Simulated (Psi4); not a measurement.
**HfN4H8 (SMILES N[Hf](N)(N)N) at HSE06/def2-SVP (core potential)**

What is the vertical ionisation energy of HfN4H8 at HSE06/def2-SVP (core potential)? Input form: a Python script.

The calculation is run with Psi4 1.11.

### Step 1. The molecule

The species is HfN4H8 (13 atoms), meant as a singlet with charge 0. SMILES: `N[Hf](N)(N)N`. The coordinates come from a PBE0-D4/def2-TZVP relaxation. This is one conformer, not always the lowest.

Bond lengths: N1–Hf2 2.048 Å, Hf2–N3 2.048 Å, Hf2–N4 2.048 Å, Hf2–N5 2.048 Å, N1–H6 1.010 Å, N1–H7 1.011 Å, N3–H8 1.011 Å, N3–H9 1.010 Å, N4–H10 1.010 Å, N4–H11 1.011 Å, N5–H12 1.010 Å, N5–H13 1.011 Å. Some angles: N1–Hf2–N3 108.5°, N1–Hf2–N4 109.9°, N1–Hf2–N5 109.9°, N3–Hf2–N4 110.0°, N3–Hf2–N5 110.0°, N4–Hf2–N5 108.5°, Hf2–N1–H6 127.0°, Hf2–N1–H7 124.3°, Hf2–N3–H8 124.3°, Hf2–N3–H9 127.0°.

### Step 2. A single-point energy at HSE06/def2-SVP (core potential)

Input file run.py:

```python
import psi4

psi4.set_memory('2200 MB')
psi4.set_num_threads(1)
psi4.set_output_file('psi4.out', False)

m = psi4.geometry("""
0 1
N     -1.892290     0.539860    -0.567300
Hf     0.000170    -0.000190     0.000180
N     -0.092830    -1.827950     0.920030
N      1.218200    -0.104950    -1.643110
N      0.766900     1.394050     1.289870
H     -2.332080     1.439560    -0.439190
H     -2.571790    -0.096310    -0.961490
H     -0.819050    -2.103730     1.566890
H      0.512350    -2.620290     0.761180
H      0.933270    -0.115740    -2.611560
H      2.228090    -0.081500    -1.605960
H      0.882860     1.300200     2.288380
H      1.166170     2.276990     1.002090
symmetry c1
no_reorient
no_com
""")

psi4.set_options({
    'reference': 'rks',
    'puream': True,
    'e_convergence': 1e-09,
    'd_convergence': 1e-08,
    'scf_type': 'pk',
    'dft_radial_points': 99,
    'dft_spherical_points': 590,
})

energy_value, wavefunction = psi4.energy("hse06/def2-SVP", molecule=m, return_wfn=True)
psi4.oeprop(wavefunction, "MULLIKEN_CHARGES", "QUADRUPOLE", "MAYER_INDICES", title="HSE06")
print('E =', round(energy_value, 9))
```

On the command line:

```sh
python run.py
```

psi4.out:

```text
[...]
    !!!  WARNING: ECP capability is in beta. Please check occupations closely.  !!!
[...]
  Running in c1 symmetry.
[...]
  Nuclear repulsion =  208.064739135954824
[...]
  Multiplicity = 1
[...]
  Nalpha       = 24
  Nbeta        = 24
[...]
    Number of basis functions: 128
[...]
   @RKS iter   1:  -270.58676345235142   -2.56274e-01   1.16551e-02 ADIIS/DIIS
[...]
   @RKS iter  12:  -271.57017548409868    8.52651e-13   6.16190e-09 DIIS
[...]
    Orbital Energies [Eh]
    ---------------------
    Doubly Occupied:
       1A    -14.324919     2A    -14.324845     3A    -14.324827
       4A    -14.324808     5A     -2.436287     6A     -1.274822
       7A     -1.274809     8A     -1.274777     9A     -0.796620
      10A     -0.786177    11A     -0.786169    12A     -0.785882
      13A     -0.452871    14A     -0.450208    15A     -0.446819
      16A     -0.446806    17A     -0.370840    18A     -0.340733
      19A     -0.340247    20A     -0.340220    21A     -0.250489
      22A     -0.236818    23A     -0.225350    24A     -0.225302
[...]
  @RKS Final Energy:  -271.57017548409868
   => Energetics <=
    Nuclear Repulsion Energy =            208.0647391359548237
    One-Electron Energy =                -797.1152558840506117
    Two-Electron Energy =                 345.9299390489517236
    DFT Exchange-Correlation Energy =     -28.4495977849546513
    Empirical Dispersion Energy =           0.0000000000000000
    VV10 Nonlocal Energy =                  0.0000000000000000
    Total Energy =                       -271.5701754840987405
[...]
 Multipole Moments:
 ------------------------------------------------------------------------------------
     Multipole            Electronic (a.u.)      Nuclear  (a.u.)        Total (a.u.)
 ------------------------------------------------------------------------------------
 L = 1.  Multiply by 2.5417464519 to convert [e a0] to [Debye]
 Dipole X            :         -0.0026984            0.0032503            0.0005519
 Dipole Y            :         -0.0098923            0.0075022           -0.0023901
 Dipole Z            :          0.0034418           -0.0020220            0.0014198
 Magnitude           :                                                    0.0028343
 L = 2.  Multiply by 1.3450342976 to convert [e a0^2] to [Debye ang]
 Quadrupole XX       :       -249.4894530          216.3761704          -33.1132826
 Quadrupole XY       :         -4.3886703            5.0361531            0.6474828
[...]
  Mulliken Charges: (a.u.)
   Center  Symbol    Alpha    Beta     Spin     Total
       1     N     3.75323  3.75323  0.00000 -0.50647
       2    HF     5.53970  5.53970  0.00000  0.92060
       3     N     3.75329  3.75329  0.00000 -0.50658
       4     N     3.75322  3.75322  0.00000 -0.50645
       5     N     3.75326  3.75326  0.00000 -0.50651
       6     H     0.43101  0.43101  0.00000  0.13798
       7     H     0.43079  0.43079  0.00000  0.13842
       8     H     0.43081  0.43081  0.00000  0.13839
       9     H     0.43104  0.43104  0.00000  0.13792
      10     H     0.43101  0.43101  0.00000  0.13798
      11     H     0.43081  0.43081  0.00000  0.13838
[...]
```

The script printed:

```text
E = -271.570175484
```

It took 50 s on 1 thread of Intel Xeon 6975P-C (Granite Rapids), shared host; peak memory 1.2 GiB.

### Step 3. The doublet cation, same level

Input file h8hfn4.xyz:

```xyz
13
H8HfN4
N     -1.892290     0.539860    -0.567300
Hf     0.000170    -0.000190     0.000180
N     -0.092830    -1.827950     0.920030
N      1.218200    -0.104950    -1.643110
N      0.766900     1.394050     1.289870
H     -2.332080     1.439560    -0.439190
H     -2.571790    -0.096310    -0.961490
H     -0.819050    -2.103730     1.566890
H      0.512350    -2.620290     0.761180
H      0.933270    -0.115740    -2.611560
H      2.228090    -0.081500    -1.605960
H      0.882860     1.300200     2.288380
H      1.166170     2.276990     1.002090
```

Input file job.py:

```python
import psi4

psi4.set_memory('2200 MB')
psi4.set_num_threads(1)
psi4.set_output_file('h8hfn4.out', False)

with open('h8hfn4.xyz') as f:
    atoms = ''.join(f.readlines()[2:])
mol = psi4.geometry('1 2\n' + atoms + 'symmetry c1\nno_reorient\nno_com')

psi4.set_options({
    'basis': 'def2-SVP',
    'reference': 'uks',
    'puream': True,
    'e_convergence': 1e-09,
    'd_convergence': 1e-08,
    'scf_type': 'pk',
    'dft_radial_points': 99,
    'dft_spherical_points': 590,
    'maxiter': 100,
})

result = psi4.energy("hse06")
print(f'hse06 energy: {result:.10f} Eh')
```

On the command line:

```sh
python job.py
```

h8hfn4.out:

```text
[...]
    !!!  WARNING: ECP capability is in beta. Please check occupations closely.  !!!
[...]
  Running in c1 symmetry.
[...]
  Nuclear repulsion =  208.064739135954824
[...]
  Multiplicity = 2
[...]
  Nalpha       = 24
  Nbeta        = 23
[...]
    Number of basis functions: 128
[...]
   @UKS iter   1:  -270.51173600717408   -1.81247e-01   1.00970e-02 DIIS/ADIIS
[...]
   @UKS iter  30:  -271.26513097619403   -4.10466e-10   4.25236e-09 DIIS
[...]
   @S^2 Observed:                7.728433534E-01
[...]
    Orbital Energies [Eh]
    ---------------------
    Alpha Occupied:
       1A    -14.543552     2A    -14.543447     3A    -14.543406
       4A    -14.542928     5A     -2.642419     6A     -1.482194
       7A     -1.480538     8A     -1.480059     9A     -1.009155
      10A     -0.998525    11A     -0.998425    12A     -0.998052
      13A     -0.655003    14A     -0.652479    15A     -0.649074
      16A     -0.648873    17A     -0.579580    18A     -0.551837
      19A     -0.551357    20A     -0.550153    21A     -0.471074
      22A     -0.460088    23A     -0.450432    24A     -0.448583
    Alpha Virtual:
      25A     -0.186909    26A     -0.175874    27A     -0.162588
[...]
  @UKS Final Energy:  -271.26513097619403
   => Energetics <=
    Nuclear Repulsion Energy =            208.0647391359548237
    One-Electron Energy =                -787.2121857487198895
    Two-Electron Energy =                 336.0743571762030797
    DFT Exchange-Correlation Energy =     -28.1920415396320223
    Empirical Dispersion Energy =           0.0000000000000000
    VV10 Nonlocal Energy =                  0.0000000000000000
    Total Energy =                       -271.2651309761940297
  UHF NO Occupations:
  HONO-2 :   22  A 1.9962299
  HONO-1 :   23  A 1.9955013
[...]
 Multipole Moments:
 ------------------------------------------------------------------------------------
     Multipole            Electronic (a.u.)      Nuclear  (a.u.)        Total (a.u.)
 ------------------------------------------------------------------------------------
 L = 1.  Multiply by 2.5417464519 to convert [e a0] to [Debye]
 Dipole X            :         -0.0564267            0.0032503           -0.0531764
 Dipole Y            :         -0.0481781            0.0075022           -0.0406759
 Dipole Z            :          0.0155594           -0.0020220            0.0135374
 Magnitude           :                                                    0.0683046
[...]
```

Standard output:

```text
hse06 energy: -271.2651309762 Eh
```

Run time: 2.4 min. Hardware: 1 thread of Intel Xeon 6975P-C (Granite Rapids), shared host; peak memory 1.2 GiB.

### Step 4. Summary of results

Level: HSE06/def2-SVP (core potential).

| quantity | value |
| --- | --- |
| singlet HfN4H8: total energy | -271.57018 Eh |
| singlet HfN4H8: dipole moment | 0.01 D |
| singlet HfN4H8: HOMO energy | -6.13 eV |
| singlet HfN4H8: LUMO energy | 0.00 eV |
| singlet HfN4H8: HOMO–LUMO gap | 6.13 eV |
| doublet cation: total energy | -271.26513 Eh |
| doublet cation: HOMO energy (highest over α and β) | -10.91 eV |
| doublet cation: LUMO energy (lowest over α and β) | -10.48 eV |
| doublet cation: ⟨S²⟩ | 0.773 |
| vertical ionisation energy (to the doublet cation) | 8.301 eV |

Removing an electron at fixed nuclei costs 8.30 eV (801 kJ/mol). −ε(HOMO) before ionisation, 6.13 eV, is 2.17 eV below this ionisation energy.
